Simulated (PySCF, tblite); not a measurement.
# C7H12GeO: geometry, infrared bands and NMR shifts

What infrared bands and NMR shifts should C7H12GeO (`C=CO/C=C\[C](=C)[GeH2][CH3]`) show?

Computed with tblite 0.8.0 and PySCF 2.14.0, with density-fitted response routines of our own, on a single molecule in the gas phase. Atoms are numbered from 0 throughout.

### Step 1. Starting geometry

21 atoms, charge 0, multiplicity 1; geometry from: force field or distance geometry start.

Bonds of the start (Å): C0–C1 1.31, C1–O2 1.43, O2–C3 1.36, C3–C4 1.32, C4–C5 1.46, C5–C6 1.33, C5–Ge7 1.89, Ge7–C8 1.96, C0–H9 1.08, C0–H10 1.05, C1–H11 1.09, C3–H12 1.09, C4–H13 1.09, C6–H14 1.10, C6–H15 1.10, Ge7–H16 1.56, Ge7–H17 1.54, C8–H18 1.10, C8–H19 1.12, C8–H20 1.11.

### Step 2. Relaxing the molecule with GFN2-xTB

What the job is given:

```
{"job": {"kind": "relax", "xc": "GFN2-xTB", "basis": "xTB"}, "charge": 0, "multiplicity": 1}
C     -2.840500     1.274000    -0.967800
C     -2.453200     0.040500    -1.200400
O     -1.211800    -0.453900    -0.697300
C     -1.290400    -1.165900     0.453900
C     -0.332700    -1.102800     1.361400
C      0.859500    -0.277800     1.210600
C      1.734500    -0.318900     2.207300
Ge     1.256600     0.834500    -0.265400
C      2.230600    -0.116600    -1.677600
H     -3.802800     1.571200    -1.370200
H     -2.259300     1.952300    -0.408400
H     -3.114700    -0.613600    -1.775900
H     -2.132000    -1.818100     0.689400
H     -0.436000    -1.704900     2.266700
H      2.632700     0.301900     2.117400
H      1.592300    -0.926200     3.110700
H      2.214600     1.956300     0.256800
H      0.040600     1.497700    -0.931300
H      2.250200    -1.197200    -1.452700
H      3.289700     0.256000    -1.703400
H      1.763100     0.028300    -2.670500
```

On the command line:

```console
$ OMP_NUM_THREADS=1 python probes_run.py task.json out
```

The driver reads the jobs from task.json and runs them one after another.

The log of the run:

```text
step      E/eV     max force
  0    -734.06198    1.906
  1    -734.24992    0.750
  2    -734.30658    0.547
  3    -734.33700    0.421
  4    -734.37513    0.474
  5    -734.39625    0.320
  6    -734.40535    0.273
  7    -734.41279    0.204
  8    -734.41878    0.209
  9    -734.42396    0.183
 10    -734.42821    0.173
 11    -734.43225    0.139
 12    -734.43549    0.129
 13    -734.43801    0.119
 14    -734.44010    0.111
 15    -734.44199    0.104
 16    -734.44376    0.136
 17    -734.44573    0.148
 18    -734.44824    0.135
 19    -734.45158    0.163
 20    -734.45574    0.152
 21    -734.46038    0.185
 22    -734.46491    0.172
 23    -734.46920    0.147
 24    -734.47370    0.179
 25    -734.47892    0.158
 26    -734.48540    0.205
 27    -734.49334    0.226
 28    -734.50240    0.205
 29    -734.51232    0.215
 30    -734.52419    0.284
 31    -734.53925    0.344
 32    -734.55611    0.365
 33    -734.57298    0.328
 34    -734.54914    0.962
 35    -734.59515    0.293
 36    -734.60237    0.189
 37    -734.61932    0.155
 38    -734.62544    0.153
 39    -734.63159    0.163
 40    -734.63715    0.175
 41    -734.64375    0.181
 42    -734.65009    0.252
 43    -734.65660    0.257
 44    -734.66206    0.165
 45    -734.66621    0.148
 46    -734.66914    0.149
 47    -734.67148    0.118
 48    -734.67380    0.113
 49    -734.67628    0.134
 50    -734.67883    0.153
 51    -734.68163    0.159
 52    -734.68484    0.138
 53    -734.68847    0.135
 54    -734.69197    0.119
 55    -734.69483    0.111
 56    -734.69727    0.117
 57    -734.69957    0.117
 58    -734.70180    0.108
 59    -734.70411    0.125
 60    -734.70682    0.127
 61    -734.71024    0.152
 62    -734.71416    0.146
 63    -734.71836    0.161
 64    -734.72238    0.153
 65    -734.72715    0.157
 66    -734.73242    0.188
 67    -734.73812    0.183
 68    -734.74320    0.163
 69    -734.74804    0.172
 70    -734.75201    0.182
 71    -734.75591    0.127
 72    -734.75888    0.090
 73    -734.76172    0.110
 74    -734.76417    0.140
 75    -734.76867    0.153
 76    -734.77306    0.164
 77    -734.77713    0.134
 78    -734.78000    0.123
 79    -734.78185    0.139
 80    -734.78305    0.087
 81    -734.78392    0.084
 82    -734.78475    0.063
 83    -734.78539    0.060
 84    -734.78641    0.077
 85    -734.78733    0.092
 86    -734.78857    0.093
 87    -734.78985    0.081
 88    -734.79083    0.059
 89    -734.79143    0.053
 90    -734.79195    0.053
 91    -734.79260    0.063
 92    -734.79337    0.051
 93    -734.79407    0.048
 94    -734.79461    0.044
 95    -734.79506    0.041
 96    -734.79554    0.047
 97    -734.79602    0.048
 98    -734.79645    0.047
 99    -734.79678    0.044
100    -734.79704    0.037
101    -734.79732    0.050
102    -734.79771    0.061
103    -734.79827    0.048
104    -734.79883    0.051
105    -734.79940    0.047
106    -734.79999    0.069
107    -734.80072    0.093
108    -734.80167    0.078
109    -734.80283    0.087
110    -734.80410    0.074
111    -734.80537    0.085
112    -734.80657    0.096
113    -734.80764    0.096
114    -734.80852    0.080
115    -734.80938    0.083
116    -734.81045    0.128
117    -734.81173    0.117
118    -734.81318    0.077
119    -734.81444    0.076
120    -734.81533    0.073
121    -734.81598    0.056
122    -734.81667    0.056
123    -734.81727    0.056
124    -734.81789    0.055
125    -734.81857    0.074
126    -734.81955    0.109
127    -734.82057    0.063
128    -734.82127    0.062
129    -734.82170    0.071
130    -734.82208    0.047
131    -734.82230    0.045
132    -734.82241    0.022
133    -734.82250    0.024
134    -734.82260    0.025
135    -734.82270    0.024
136    -734.82280    0.022
137    -734.82290    0.023
138    -734.82301    0.023
139    -734.82310    0.016
140    -734.82317    0.016
141    -734.82322    0.018
142    -734.82328    0.018
143    -734.82337    0.021
144    -734.82348    0.026
145    -734.82360    0.027
146    -734.82372    0.024
147    -734.82383    0.026
148    -734.82394    0.026
149    -734.82405    0.020
150    -734.82415    0.021
151    -734.82425    0.023
152    -734.82437    0.027
153    -734.82450    0.027
154    -734.82463    0.022
155    -734.82472    0.017
156    -734.82479    0.020
157    -734.82485    0.019
158    -734.82490    0.017
159    -734.82495    0.017
160    -734.82499    0.016
161    -734.82504    0.019
162    -734.82508    0.013
163    -734.82511    0.015
164    -734.82513    0.015
165    -734.82515    0.012
166    -734.82517    0.013
167    -734.82520    0.013
168    -734.82523    0.012
169    -734.82526    0.014
170    -734.82530    0.017
171    -734.82537    0.019
172    -734.82547    0.023
173    -734.82560    0.025
174    -734.82573    0.027
175    -734.82585    0.030
176    -734.82598    0.041
177    -734.82614    0.048
178    -734.82644    0.052
179    -734.82719    0.090
180    -734.82782    0.083
181    -734.82805    0.180
182    -734.82950    0.092
183    -734.83072    0.072
184    -734.82378    0.514
185    -734.83233    0.075
186    -734.83326    0.073
187    -734.82228    0.610
188    -734.83441    0.052
189    -734.83521    0.047
190    -734.82015    0.646
191    -734.83613    0.051
192    -734.83677    0.054
193    -734.83235    0.457
194    -734.83790    0.056
195    -734.83851    0.074
196    -734.83764    0.308
197    -734.83971    0.104
198    -734.84020    0.095
199    -734.84111    0.227
200    -734.84236    0.097
201    -734.84305    0.062
202    -734.84432    0.098
203    -734.84497    0.055
204    -734.84590    0.053
205    -734.84670    0.078
206    -734.84687    0.136
207    -734.84663    0.166
208    -734.84783    0.040
209    -734.84812    0.033
210    -734.84875    0.047
211    -734.84891    0.047
212    -734.84919    0.035
213    -734.84963    0.034
214    -734.84989    0.042
215    -734.85030    0.043
216    -734.85067    0.065
217    -734.85097    0.045
218    -734.85121    0.036
219    -734.85137    0.036
220    -734.85156    0.041
221    -734.85170    0.032
222    -734.85188    0.020
223    -734.85196    0.018
224    -734.85204    0.017
225    -734.85207    0.014
226    -734.85210    0.009
```

Step by step: (not every step is listed)

| step | energy from step 0 (eV) | largest force (eV/Å) |
| --- | --- | --- |
| 0 | 0.0000 | 1.9055 |
| 1 | -0.1879 | 0.7501 |
| 2 | -0.2446 | 0.5473 |
| 3 | -0.2750 | 0.4211 |
| 4 | -0.3132 | 0.4739 |
| 5 | -0.3343 | 0.3197 |
| 6 | -0.3434 | 0.2729 |
| 7 | -0.3508 | 0.2044 |
| 8 | -0.3568 | 0.2086 |
| 29 | -0.4503 | 0.2154 |
| 50 | -0.6168 | 0.1529 |
| 71 | -0.6939 | 0.1273 |
| 92 | -0.7314 | 0.0507 |
| 113 | -0.7457 | 0.0958 |
| 134 | -0.7606 | 0.0253 |
| 155 | -0.7627 | 0.0167 |
| 176 | -0.7640 | 0.0412 |
| 197 | -0.7777 | 0.1040 |
| 218 | -0.7892 | 0.0365 |
| 221 | -0.7897 | 0.0324 |
| 222 | -0.7899 | 0.0199 |
| 223 | -0.7900 | 0.0176 |
| 224 | -0.7901 | 0.0173 |
| 225 | -0.7901 | 0.0144 |
| 226 | -0.7901 | 0.0092 |

Close pairs (by a distance rule), those that changed most:

| bond | before (Å) | after (Å) | change (Å) |
| --- | --- | --- | --- |
| C5–Ge7 | 1.890 | 1.973 | +0.083 |
| C1–O2 | 1.428 | 1.353 | -0.075 |
| Ge7–H16 | 1.565 | 1.518 | -0.046 |
| C8–H19 | 1.123 | 1.087 | -0.036 |
| Ge7–H17 | 1.537 | 1.504 | -0.033 |
| C8–H20 | 1.107 | 1.085 | -0.022 |
| C0–H10 | 1.054 | 1.075 | +0.021 |
| C6–H14 | 1.096 | 1.078 | -0.018 |

The end geometry stands in the next job.

### Step 3. Vibrational analysis with GFN2-xTB

What the job is given:

```
{"job": {"kind": "ir", "xc": "GFN2-xTB", "basis": "xTB"}, "charge": 0, "multiplicity": 1}
C     -2.374492     0.928468    -2.014433
C     -2.345613     0.054156    -1.021463
O     -1.259179    -0.086193    -0.228109
C     -1.281017    -0.996457     0.774186
C     -0.229786    -1.161238     1.579034
C      0.996080    -0.403557     1.475929
C      2.000494    -0.644161     2.321717
Ge     1.233130     0.976883     0.086336
C      1.479278     0.252589    -1.731780
H     -3.243328     1.027575    -2.635479
H     -1.530010     1.562360    -2.216911
H     -3.184644    -0.596564    -0.790789
H     -2.192682    -1.576473     0.877538
H     -0.297549    -1.905399     2.360448
H      2.922970    -0.089277     2.266422
H      1.934119    -1.394287     3.096794
H      2.537387     1.657146     0.462936
H      0.200919     2.069702     0.142769
H      2.298055    -0.462252    -1.728219
H      1.736467     1.051185    -2.422199
H      0.590482    -0.247264    -2.101284
```

The log of the run:

```text
mode    cm-1     km/mol
  1      41.5      0.18
  2      81.5      1.26
  3      89.0      0.99
  4     105.9      0.36
  5     111.4      0.09
  6     129.6      0.59
  7     151.5      1.82
  8     206.4      7.45
  9     293.1      1.54
 10     304.1      7.73
 11     330.3      4.28
 12     468.5     19.65
 13     476.8      2.70
 14     489.1     27.65
 15     528.9      4.88
 16     585.3     32.26
 17     610.4     45.49
 18     661.8     10.99
 19     666.1     61.43
 20     685.0     56.43
 21     716.9     23.47
 22     806.5    140.76
 23     813.1     14.39
 24     828.4     15.12
 25     833.0    107.90
 26     868.0      4.19
 27     882.1     72.72
 28     884.3    110.59
 29     919.3      1.93
 30     963.3      2.47
 31     987.8     24.21
 32    1088.3     56.82
 33    1191.2    223.83
 34    1204.6     71.00
 35    1248.0     63.53
 36    1298.5     34.93
 37    1328.4      6.02
 38    1343.9     31.19
 39    1371.8     30.39
 40    1408.9     11.51
 41    1467.2      0.05
 42    1470.5      0.23
 43    1621.2      0.23
 44    1663.9    151.95
 45    1692.3    181.50
 46    1884.8    391.87
 47    1973.1    445.84
 48    3005.2     43.18
 49    3012.9     40.33
 50    3016.0     30.95
 51    3019.7     21.08
 52    3042.8     22.57
 53    3055.4     29.66
 54    3062.7     72.45
 55    3096.8     37.81
 56    3129.7      6.38
 57    3175.3     23.60
```

The strongest bands and the atoms that carry them (share of the mass-weighted mode):

| cm⁻¹ | km/mol | atoms |
| --- | --- | --- |
| 806 | 140.8 | H19 33 %, H18 25 %, C8 15 %, H17 11 % |
| 833 | 107.9 | H20 35 %, H18 18 %, H16 18 %, C8 15 % |
| 884 | 110.6 | H14 22 %, H15 21 %, H17 14 %, C6 14 % |
| 1191 | 223.8 | O2 34 %, C1 32 % |
| 1664 | 151.9 | C3 48 %, C4 46 % |
| 1692 | 181.5 | C1 52 %, C0 40 % |
| 1885 | 391.9 | H16 88 %, H17 11 % |
| 1973 | 445.8 | H17 88 %, H16 10 % |

### Step 4. Shielding tensors: PBE0/pcSseg-1

Settings changed since step 3:

```diff
@@ -1,2 +1,2 @@
-{"job": {"kind": "ir", "xc": "GFN2-xTB", "basis": "xTB"}, "charge": 0, "multiplicity": 1}
+{"job": {"kind": "nmr", "xc": "PBE0", "basis": "pcSseg-1"}, "charge": 0, "multiplicity": 1}
 C     -2.374492     0.928468    -2.014433
```

Method: GIAO PBE0/pcSseg-1 NMR shielding, non-relativistic, gas phase.

The log of the run:

```text
coarse grid: 78520 points
cycle   1  E = -2425.0517375745  dE =  5.151e-01  |g| = 1.031e+00  |ddm| = 4.286e+00
cycle   2  E = -2424.9735258620  dE =  7.821e-02  |g| = 1.147e+00  |ddm| = 1.341e+00
cycle   3  E = -2425.1673722337  dE = -1.938e-01  |g| = 1.857e-01  |ddm| = 8.852e-01
cycle   4  E = -2425.1745810928  dE = -7.209e-03  |g| = 9.576e-02  |ddm| = 2.383e-01
cycle   5  E = -2425.1766806876  dE = -2.100e-03  |g| = 2.538e-02  |ddm| = 9.284e-02
cycle   6  E = -2425.1767967084  dE = -1.160e-04  |g| = 5.495e-03  |ddm| = 1.857e-02
cycle   7  E = -2425.1768015530  dE = -4.845e-06  |g| = 1.607e-03  |ddm| = 5.772e-03
final grid: 167168 points
cycle   8  E = -2425.1768256445  dE =  4.505e-07  |g| = 2.248e-03  |ddm| = 5.298e-03
cycle   9  E = -2425.1768235922  dE =  2.052e-06  |g| = 3.636e-03  |ddm| = 5.537e-03
cycle  10  E = -2425.1768269056  dE = -3.313e-06  |g| = 3.308e-04  |ddm| = 3.394e-03
cycle  11  E = -2425.1768269313  dE = -2.570e-08  |g| = 5.214e-05  |ddm| = 2.744e-04
cycle  12  E = -2425.1768269319  dE = -5.416e-10  |g| = 1.187e-05  |ddm| = 5.110e-05
converged SCF energy = -2425.1768269319

GIAO shielding tensors (ppm)
atom      isotropic    diamagn.    paramagn.     s11        s22        s33       span
  0 C       88.694     257.264    -168.571    -10.700    110.445    166.336    177.036
  1 C       30.972     249.377    -218.405    -68.967     72.320     89.561    158.528
  2 O      140.898     408.442    -267.544     56.671     92.355    273.668    216.997
  3 C       37.822     252.619    -214.796    -42.172     68.128     87.510    129.682
  4 C       66.358     255.453    -189.095    -27.379     89.928    136.524    163.903
  5 C       37.279     263.164    -225.885    -72.519     11.388    172.968    245.487
  6 C       53.777     251.472    -197.695    -50.628     68.526    143.433    194.061
  7 Ge    1454.900    2755.884   -1300.984   1366.542   1440.235   1557.925    191.383
  8 C      188.456     252.148     -63.692    183.841    187.361    194.165     10.324
  9 H       27.160      27.407      -0.248     25.603     25.997     29.879      4.276
 10 H       26.754      34.169      -7.415     23.918     25.953     30.390      6.472
 11 H       25.121      28.891      -3.770     22.557     25.188     27.618      5.061
 12 H       25.477      30.950      -5.473     22.572     26.278     27.580      5.008
 13 H       26.020      32.646      -6.627     23.979     26.198     27.883      3.904
 14 H       26.058      31.246      -5.189     22.841     23.630     31.702      8.862
 15 H       25.775      30.467      -4.692     22.673     24.675     29.976      7.303
 16 H       27.613      31.294      -3.681     20.870     22.921     39.048     18.178
 17 H       26.857      31.668      -4.811     20.524     23.188     36.860     16.336
 18 H       31.238      30.852       0.386     26.284     28.477     38.955     12.671
 19 H       31.337      30.225       1.112     26.924     27.251     39.836     12.911
 20 H       30.997      34.179      -3.182     25.300     29.943     37.747     12.446
```

It took 2.2 min on 1 thread of Arm Neoverse N1, shared host; peak memory 1.1 GiB.

Shifts follow as δ = σ(reference) − σ, with reference shieldings (ppm) from runs at the same level and on the same kind of geometry: ¹H TMS 31.72, ¹³C TMS 186.9, ¹⁷O H2O 336.1, ⁷³Ge GeMe4 1331. The references are single molecules in the gas phase, so shifts against H2O, NH3, PH3, H3PO4 or CFCl3 are not on the usual liquid scales and can be off by tens of ppm. Atoms listed in one row are averaged.

| atoms | environment | σ (ppm) | δ (ppm) |
| --- | --- | --- | --- |
| C1 | alkene carbon bearing oxygen | 31.0 | 156.0 |
| C5 | fully substituted alkene carbon | 37.3 | 149.6 |
| C3 | alkene carbon bearing oxygen | 37.8 | 149.1 |
| C6 | terminal =CH2 carbon | 53.8 | 133.1 |
| C4 | β carbon of an enol-ether or enamine type C=C | 66.4 | 120.6 |
| C0 | β carbon of an enol-ether or enamine type C=C | 88.7 | 98.2 |
| C8 | methyl carbon bonded to Ge | 188.5 | -1.5 |
| H11 | hydrogen on an alkene carbon bearing oxygen | 25.12 | 6.60 |
| H12 | hydrogen on an alkene carbon bearing oxygen | 25.48 | 6.24 |
| H15 | hydrogen on a terminal =CH2 carbon | 25.77 | 5.94 |
| H13 | hydrogen on a β carbon of an enol-ether or enamine type C=C | 26.02 | 5.70 |
| H14 | hydrogen on a terminal =CH2 carbon | 26.06 | 5.66 |
| H10 | hydrogen on a β carbon of an enol-ether or enamine type C=C | 26.75 | 4.96 |
| H9 | hydrogen on a β carbon of an enol-ether or enamine type C=C | 27.16 | 4.56 |
| H16, H17 | hydrogen on a germanium bonded to 2 C | 27.24 | 4.48 |
| H18, H19, H20 | hydrogen on a methyl carbon bonded to Ge | 31.19 | 0.53 |
| O2 | ether oxygen | 140.9 | 195.2 |
| Ge7 | germanium bonded to 2 C, 2 H | 1455 | -124 |

Charges from the same density, by scheme (e):

| atoms | Mulliken | IAO | Hirshfeld | ESP fit |
| --- | --- | --- | --- | --- |
| C0 | -0.20 | -0.37 | -0.13 | -0.61 |
| C1 | 0.06 | 0.06 | 0.03 | -0.04 |
| O2 | -0.46 | -0.26 | -0.04 | 0.19 |
| C3 | 0.15 | 0.03 | 0.03 | -0.29 |
| C4 | -0.10 | -0.19 | -0.08 | -0.20 |
| C5 | -0.55 | -0.21 | -0.09 | -0.03 |
| C6 | -0.09 | -0.30 | -0.10 | -0.45 |
| Ge7 | 0.58 | 0.64 | 0.32 | 0.53 |
| C8 | -0.55 | -0.67 | -0.21 | -0.48 |

Mayer bond orders: C0–C1 1.94, C1–O2 0.96, O2–C3 0.96, C3–C4 1.81, C4–C5 1.08, C5–C6 1.91, C5–Ge7 0.77, Ge7–C8 1.00.

The fields below are evaluated on a grid from the run's orbitals.

Frontier orbitals at PBE0/pcSseg-1, with the share of their density that lies nearest to each atom:

| orbital | energy (eV) | lies on |
| --- | --- | --- |
| HOMO | -6.15 | C3, C4, C6 about 16 % each; O2 15 %; C0 10 % |
| LUMO | -0.75 | C3, C6 about 22 % each; C5 16 %; C4 11 % |

ELF in a plane through or near 10 of the atoms.

Ten even steps from ' ' (0.00) to '@' (1.00):
```
                                                        
                                                        
                                                        
                    ..      ..==..                      
                ..##%%++    ##@@##    ..                
                ..%%@@%%::--%%@@**  ##@@%%..            
        ::%%@@++  --%%**##%%--**....@@@@@@::            
        ##@@@@@@....**..++%%::##==--%%@@++              
        ==%%@@%%++****@@--::++++++##%%::--::##%%..      
          ::****==##**++--  **%%##==**@@==%%@@@@**      
        ==@@@@@@====%%%%--::  ::::  ==**--%%@@@@++      
        ==@@@@@@..  --..::..::      %%@@##------        
          --==..  ..--....--**::    **@@##..            
                ::**++--++##++--      ::..              
                ==**--....--##%%--                      
                  ..      ==@@@@##..                    
                          ..##%%--                      
                                                        
                                                        
                                                        
```
The map spans 13.7 Å across and 11.2 Å up, centred on the molecule. Atoms in the plane (x, y in Å): C0 (3.2, -0.1), C1 (2.4, 0.9), O2 (1.0, 0.8), C3 (0.2, 1.8), C4 (-1.1, 1.7), C5 (-1.8, 0.5), C6 (-3.2, 0.4), H9 (4.2, 0.1), H11 (2.7, 1.9), H15 (-3.7, 1.3).

log10 of the density (e/Å³) in the same plane.

Ten even steps from '0' (-4.0) to '9' (1.7):
```
0000000000000000000000000000
0000000000000000000000000000
0000000000111111100000000000
0000000012332233321100000000
0000001134444455433321000000
0000123345665566544543100000
0001344445677776556654210000
0002456655777777667754321000
0012457777776678879765542100
0012456977975567767776653200
0002457766666555556776653100
0001345555667654445665432100
0000234444567665434554321000
0000112344556665433332110000
0000001234445565432111000000
0000000123334455431000000000
0000000011223344320000000000
0000000000011222100000000000
0000000000000000000000000000
0000000000000000000000000000
```
The map spans 13.7 Å across and 11.2 Å up, centred on the molecule. Atoms in the plane (x, y in Å): C0 (3.2, -0.1), C1 (2.4, 0.9), O2 (1.0, 0.8), C3 (0.2, 1.8), C4 (-1.1, 1.7), C5 (-1.8, 0.5), C6 (-3.2, 0.4), H9 (4.2, 0.1), H11 (2.7, 1.9), H15 (-3.7, 1.3).

On the surface of density 0.002 e/bohr³ the electrostatic potential runs from -0.71 V near C6 to 1.39 V near H12.

### Step 5. Summary of results

```
                                                              quantity                                                     value
                             strongest single infrared mode (GFN2-xTB)                                     1973 cm⁻¹, 446 km/mol
                                          zero-point energy (GFN2-xTB)                                            100.6 kcal/mol
                                ¹³C shifts against TMS (PBE0/pcSseg-1)         156.0, 149.6, 149.1, 133.1, 120.6, 98.2, -1.5 ppm
¹H shifts against TMS (PBE0/pcSseg-1, means over atoms taken as alike)  6.60, 6.24, 5.94, 5.70, 5.66, 4.96, 4.56, 4.48, 0.53 ppm
                                ¹⁷O shifts against H2O (PBE0/pcSseg-1)                                                 195.2 ppm
                             ⁷³Ge shifts against GeMe4 (PBE0/pcSseg-1)                                                  -124 ppm
                                 surface potential, least and greatest                                        -0.71 V and 1.39 V
```

**Reading.** The optimisation took 226 steps and gained 0.790 eV; among the close pairs (by a distance rule), C5–Ge7 changed most, from 1.890 to 1.973 Å. All 57 modes are real, so the xTB geometry is a minimum. The strongest single mode, at 1973 cm⁻¹, moves mainly H17. Unscaled tight-binding wavenumbers are off by several per cent, some by more. Its intensities can rank the bands wrongly. At PBE0/pcSseg-1: The largest span, 245 ppm, is at C5, where the paramagnetic term is -226 ppm. By nearest atom (PBE0/pcSseg-1), the HOMO sits on C3, C4, C6 about 16 % each; O2 15 % and the LUMO on C3, C6 about 22 % each; C5 16 %. Spin-orbit coupling is left out, which matters for shieldings and couplings at and beside the heavy atoms.
